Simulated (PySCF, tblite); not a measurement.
# C₃H₉B₂N: geometry, infrared bands and NMR shifts

Wanted: the infrared bands and NMR shifts of C₃H₉B₂N (`BN(B)C1CC1`), by calculation.

Programs: tblite 0.8.0 and PySCF 2.14.0, with density-fitted response routines of our own. Each step states its level of theory. These are calculated values for one molecule in the gas phase, unless marked as measured. Atoms count from 0, in the outputs and in this text.

## Step 1: The starting structure

15 atoms, charge 0, multiplicity 1; geometry from: force field or distance geometry start.

Bonds of the start (Å): B0–N1 1.48, N1–B2 1.51, N1–C3 1.42, C3–C4 1.49, C4–C5 1.52, C5–C3 1.52, B0–H6 1.20, B0–H7 1.21, B2–H8 1.19, B2–H9 1.19, C3–H10 1.11, C4–H11 1.11, C4–H12 1.10, C5–H13 1.11, C5–H14 1.10.

## Step 2: Geometry optimisation with GFN2-xTB

What the job is given:

```
{"job": {"kind": "relax", "xc": "GFN2-xTB", "basis": "xTB"}, "charge": 0, "multiplicity": 1}
B     -1.254100     1.263500     0.917500
N     -0.711600    -0.027400     0.440300
B     -1.730000    -1.020100    -0.076100
C      0.342400     0.015500    -0.513700
C      1.654400     0.666900    -0.268100
C      1.514800    -0.827400    -0.033900
H     -1.939900     1.945600     0.199800
H     -1.559000     1.335000     2.083700
H     -2.438600    -0.655600    -0.957500
H     -1.572200    -2.185500     0.083200
H      0.044500    -0.012900    -1.580400
H      2.315800     0.842300    -1.144700
H      1.848700     1.332500     0.584800
H      1.599500    -1.129800     1.030400
H      1.880900    -1.534900    -0.787000
```

Command:

```console
> OMP_NUM_THREADS=1 python probes_run.py task.json out
```

One launch serves the whole session: the jobs run in the order shown.

Standard output:

```text
step      E/eV     max force
  0    -444.65585    2.159
  1    -444.87184    1.486
  2    -445.07937    0.819
  3    -445.15226    0.719
  4    -445.23934    0.502
  5    -445.27888    0.578
  6    -445.31990    0.684
  7    -445.36870    0.632
  8    -445.44059    0.724
  9    -445.53038    0.843
 10    -445.63806    1.033
 11    -445.76097    1.022
 12    -445.86226    0.879
 13    -446.03026    1.052
 14    -446.23985    1.050
 15    -446.41814    1.226
 16    -446.53340    1.874
 17    -446.59437    1.130
 18    -446.73706    0.649
 19    -446.79356    0.727
 20    -446.85828    0.629
 21    -446.89306    0.525
 22    -446.93297    0.449
 23    -446.96953    0.516
 24    -446.99925    0.551
 25    -447.02109    0.432
 26    -447.03772    0.289
 27    -447.05095    0.314
 28    -447.06245    0.270
 29    -447.07240    0.197
 30    -447.07846    0.145
 31    -447.08158    0.109
 32    -447.08354    0.104
 33    -447.08505    0.095
 34    -447.08624    0.084
 35    -447.08706    0.066
 36    -447.08762    0.063
 37    -447.08810    0.056
 38    -447.08870    0.051
 39    -447.08932    0.057
 40    -447.08997    0.053
 41    -447.09044    0.045
 42    -447.09078    0.039
 43    -447.09110    0.046
 44    -447.09146    0.040
 45    -447.09175    0.036
 46    -447.09193    0.035
 47    -447.09206    0.028
 48    -447.09222    0.038
 49    -447.09241    0.041
 50    -447.09258    0.030
 51    -447.09270    0.032
 52    -447.09282    0.035
 53    -447.09303    0.045
 54    -447.09337    0.054
 55    -447.09380    0.065
 56    -447.09418    0.054
 57    -447.09446    0.037
 58    -447.09472    0.043
 59    -447.09506    0.046
 60    -447.09540    0.053
 61    -447.09568    0.040
 62    -447.09591    0.050
 63    -447.09615    0.057
 64    -447.09645    0.051
 65    -447.09681    0.054
 66    -447.09723    0.054
 67    -447.09774    0.074
 68    -447.09832    0.082
 69    -447.09889    0.065
 70    -447.09938    0.054
 71    -447.09981    0.047
 72    -447.10023    0.052
 73    -447.10073    0.057
 74    -447.10126    0.052
 75    -447.10172    0.053
 76    -447.10207    0.048
 77    -447.10232    0.044
 78    -447.10249    0.036
 79    -447.10264    0.033
 80    -447.10277    0.035
 81    -447.10300    0.033
 82    -447.10319    0.040
 83    -447.10342    0.038
 84    -447.10354    0.029
 85    -447.10362    0.021
 86    -447.10371    0.026
 87    -447.10383    0.026
 88    -447.10394    0.022
 89    -447.10403    0.020
 90    -447.10412    0.023
 91    -447.10422    0.027
 92    -447.10433    0.024
 93    -447.10442    0.026
 94    -447.10449    0.023
 95    -447.10454    0.020
 96    -447.10460    0.019
 97    -447.10465    0.012
 98    -447.10467    0.011
 99    -447.10469    0.009
```

Along the way: (not every step is listed)

```tsv
step	energy from step 0 (eV)	largest force (eV/Å)
0	0.0000	2.1591
1	-0.2160	1.4857
2	-0.4235	0.8186
3	-0.4964	0.7192
4	-0.5835	0.5021
5	-0.6230	0.5779
6	-0.6641	0.6842
7	-0.7129	0.6322
8	-0.7847	0.7243
16	-1.8775	1.8737
24	-2.3434	0.5513
32	-2.4277	0.1038
40	-2.4341	0.0531
48	-2.4364	0.0381
56	-2.4383	0.0544
64	-2.4406	0.0513
72	-2.4444	0.0524
80	-2.4469	0.0349
88	-2.4481	0.0216
94	-2.4486	0.0235
95	-2.4487	0.0201
96	-2.4488	0.0193
97	-2.4488	0.0120
98	-2.4488	0.0114
99	-2.4488	0.0095
```

Close pairs (by a distance rule), those that changed most:

```tsv
bond	before (Å)	after (Å)	change (Å)
N1–B2	1.513	1.414	-0.100
B0–N1	1.479	1.413	-0.066
B0–H7	1.208	1.168	-0.040
B0–H6	1.204	1.172	-0.033
C4–H11	1.112	1.080	-0.033
C5–H13	1.110	1.079	-0.030
N1–C3	1.422	1.448	+0.025
C3–C5	1.522	1.498	-0.023
```

The end geometry stands in the next job.

## Step 3: Infrared spectrum with GFN2-xTB

What the job is given:

```
{"job": {"kind": "ir", "xc": "GFN2-xTB", "basis": "xTB"}, "charge": 0, "multiplicity": 1}
B     -1.372926     1.332158     0.501258
N     -0.896235     0.077546     0.057775
B     -1.609524    -1.131656     0.222197
C      0.357907     0.040160    -0.664354
C      1.600621     0.613935    -0.055354
C      1.461667    -0.870767    -0.221324
H     -0.753489     2.299572     0.270765
H     -2.382622     1.382497     1.085550
H     -2.623274    -1.117459     0.801710
H     -1.179762    -2.123497    -0.230252
H      0.228905     0.172784    -1.734926
H      2.288296     1.148734    -0.692900
H      1.527163     1.014043     0.944332
H      1.295990    -1.460069     0.667516
H      2.052868    -1.369992    -0.973906
```

Standard output:

```text
mode    cm-1     km/mol
  1      65.9      0.03
  2     239.5      0.00
  3     244.6      0.05
  4     282.4      1.57
  5     387.3      1.22
  6     389.9      0.01
  7     474.7      0.29
  8     510.7      0.75
  9     762.3      0.64
 10     808.3      0.38
 11     849.8      3.83
 12     857.6    298.47
 13     862.4      0.80
 14     888.9      1.08
 15     931.7     16.15
 16    1001.4      4.96
 17    1002.7      3.73
 18    1062.5      1.11
 19    1070.5      0.06
 20    1084.5      3.83
 21    1089.1      0.08
 22    1151.9      0.44
 23    1164.9      7.72
 24    1194.8      0.73
 25    1250.5     28.85
 26    1294.8     51.28
 27    1358.6    369.21
 28    1367.0     49.58
 29    1431.1      0.34
 30    1481.3      9.35
 31    2621.9    249.74
 32    2626.7      8.51
 33    2666.8      5.40
 34    2677.4    305.38
 35    2994.6     36.98
 36    3088.2     23.31
 37    3089.6     15.61
 38    3096.9      7.45
 39    3113.2     55.02
```

Which atoms move in the most intense modes:

```tsv
cm⁻¹	km/mol	atoms
858	298.5	H6 19 %, H7 18 %, H8 16 %, H9 16 %
1295	51.3	H10 27 %, N1 26 %, B2 13 %, B0 13 %
1359	369.2	N1 50 %, B0 21 %, B2 20 %
1367	49.6	C3 41 %
2622	249.7	H9 55 %, H6 26 %
2677	305.4	H7 45 %, H8 36 %
2995	37.0	H10 92 %
3113	55.0	H13 31 %, H12 29 %, H14 15 %, H11 14 %
```

## Step 4: NMR shieldings: PBE0/pcSseg-1

Same as in step 3 but for these lines:

```diff
@@ -1,2 +1,2 @@
-{"job": {"kind": "ir", "xc": "GFN2-xTB", "basis": "xTB"}, "charge": 0, "multiplicity": 1}
+{"job": {"kind": "nmr", "xc": "PBE0", "basis": "pcSseg-1"}, "charge": 0, "multiplicity": 1}
 B     -1.372926     1.332158     0.501258
```

Method: GIAO PBE0/pcSseg-1 NMR shielding, non-relativistic, gas phase.

Standard output:

```text
coarse grid: 12072 points
cycle   1  E = -223.8130369124  dE =  6.643e-01  |g| = 3.130e-01  |ddm| = 3.245e+00
cycle   2  E = -223.8158516372  dE = -2.815e-03  |g| = 3.215e-01  |ddm| = 5.244e-01
cycle   3  E = -223.8403375278  dE = -2.449e-02  |g| = 5.409e-02  |ddm| = 2.752e-01
cycle   4  E = -223.8408420090  dE = -5.045e-04  |g| = 2.572e-02  |ddm| = 4.833e-02
cycle   5  E = -223.8409729270  dE = -1.309e-04  |g| = 6.691e-03  |ddm| = 2.058e-02
cycle   6  E = -223.8409836738  dE = -1.075e-05  |g| = 9.558e-04  |ddm| = 7.179e-03
cycle   7  E = -223.8409839377  dE = -2.639e-07  |g| = 1.506e-04  |ddm| = 1.417e-03
final grid: 115384 points
cycle   8  E = -223.8733118054  dE = -4.343e-05  |g| = 7.839e-03  |ddm| = 3.104e-02
cycle   9  E = -223.8733037136  dE =  8.092e-06  |g| = 9.956e-03  |ddm| = 1.601e-02
cycle  10  E = -223.8733277932  dE = -2.408e-05  |g| = 1.266e-03  |ddm| = 8.688e-03
cycle  11  E = -223.8733281343  dE = -3.411e-07  |g| = 2.885e-04  |ddm| = 9.257e-04
cycle  12  E = -223.8733281519  dE = -1.757e-08  |g| = 6.676e-05  |ddm| = 2.759e-04
cycle  13  E = -223.8733281531  dE = -1.214e-09  |g| = 1.024e-05  |ddm| = 8.978e-05
cycle  14  E = -223.8733281531  dE = -2.132e-11  |g| = 3.604e-06  |ddm| = 1.227e-05
converged SCF energy = -223.8733281531

GIAO shielding tensors (ppm)
atom      isotropic    diamagn.    paramagn.     s11        s22        s33       span
  0 B       44.297     196.547    -152.250      1.407     23.590    107.892    106.486
  1 N       46.302     321.124    -274.822   -108.629     -0.124    247.658    356.288
  2 B       44.334     196.533    -152.199      1.436     23.601    107.965    106.529
  3 C      145.227     247.730    -102.504     96.465    133.048    206.166    109.701
  4 C      174.702     253.174     -78.473    142.255    174.775    207.075     64.820
  5 C      174.713     253.156     -78.443    142.329    174.799    207.011     64.682
  6 H       25.825      31.076      -5.251     21.481     25.930     30.064      8.583
  7 H       26.036      30.977      -4.941     24.332     26.494     27.283      2.951
  8 H       26.037      30.970      -4.934     24.326     26.487     27.296      2.970
  9 H       25.822      31.056      -5.233     21.498     25.939     30.030      8.532
 10 H       28.457      31.069      -2.612     22.671     27.030     35.671     13.000
 11 H       30.807      30.720       0.087     25.485     26.744     40.190     14.705
 12 H       31.191      31.998      -0.807     26.516     28.280     38.775     12.259
 13 H       31.190      31.993      -0.803     26.513     28.284     38.773     12.260
 14 H       30.810      30.717       0.093     25.489     26.741     40.198     14.709
```

Run time: 15 s. Hardware: 1 thread of Arm Neoverse V2, shared host; peak memory 0.7 GiB.

The references, computed at this level on geometries of the same kind, shield at (ppm): ¹H TMS 31.72, ¹³C TMS 186.9, ¹⁵N NH3 267.7, ¹¹B BF3·OEt2 100.1. Their shielding less the atom's gives the shift. The references are single molecules in the gas phase, so shifts against H2O, NH3, PH3, H3PO4 or CFCl3 are not on the usual liquid scales and can be off by tens of ppm. Atoms listed in one row are averaged.

```tsv
atoms	environment	σ (ppm)	δ (ppm)	δ scaled to CDCl3
C3	three-membered-ring carbon	145.2	41.7	38.8
C4, C5	three-membered-ring carbon	174.7	12.2	10.0
H6, H7, H8, H9	hydrogen on a boron bonded to N	25.93	5.79	–
H10	hydrogen on a three-membered-ring carbon	28.46	3.26	3.18
H11, H14	hydrogen on a three-membered-ring carbon	30.81	0.91	0.96
H12, H13	hydrogen on a three-membered-ring carbon	31.19	0.53	0.60
B0, B2	boron bonded to N, 2 H	44.3	55.8	–
N1	nitrogen bonded to C, 2 B	46.3	221.4	–
```

The scaled column applies a straight-line fit of computed shieldings to shifts measured in CDCl3 (root-mean-square error 0.16 ppm for H, 1.9 ppm for C).

Charges from the same density, by scheme (e):

```tsv
atoms	Mulliken	IAO	Hirshfeld	ESP fit
B0, B2	0.18	0.05	0.14	0.26
N1	-0.59	-0.27	-0.14	-0.13
C3	-0.04	-0.03	0.01	0.11
C4, C5	-0.19	-0.30	-0.09	-0.34
```

Mayer bond orders: B0–N1 1.18, N1–B2 1.18, N1–C3 0.88, C3–C4 0.98, C4–C5 0.97, C5–C3 0.98.

Ring of atoms C3, C4, C5: NICS(0) -40.5, NICS(1) -8.3, NICS(1)zz -20.6 ppm (means of both faces).

The two faces differ (NICS(1)zz -17.5 and -23.6 ppm).

In rings of three or four atoms NICS is ruled by the nearby σ bonds, so it says little on aromaticity.

## Step 5: What came out

| quantity | value |
| --- | --- |
| strongest single infrared mode (GFN2-xTB) | 1359 cm⁻¹, 369 km/mol |
| zero-point energy (GFN2-xTB) | 75.1 kcal/mol |
| ¹³C shifts against TMS (PBE0/pcSseg-1, means over atoms taken as alike) | 41.7, 12.2 ppm |
| ¹H shifts against TMS (PBE0/pcSseg-1, means over atoms taken as alike) | 5.79, 3.26, 0.91, 0.53 ppm |
| ¹¹B shifts against BF3·OEt2 (PBE0/pcSseg-1, means over atoms taken as alike) | 55.8 ppm |
| ¹⁵N shifts against NH3 (PBE0/pcSseg-1) | 221.4 ppm |

The optimisation took 99 steps and gained 2.449 eV; among the close pairs (by a distance rule), N1–B2 changed most, from 1.513 to 1.414 Å. No mode is imaginary among the 39: a minimum at this level. The strongest single mode, at 1359 cm⁻¹, has its largest shares on N1, B0 and B2 (the list is cut at 3 atoms). GFN2-xTB is a fitted tight-binding method: band positions and strengths are rough. Its intensities can rank the bands wrongly. At PBE0/pcSseg-1: The largest span, 356 ppm, is at N1, where the paramagnetic term is -275 ppm.
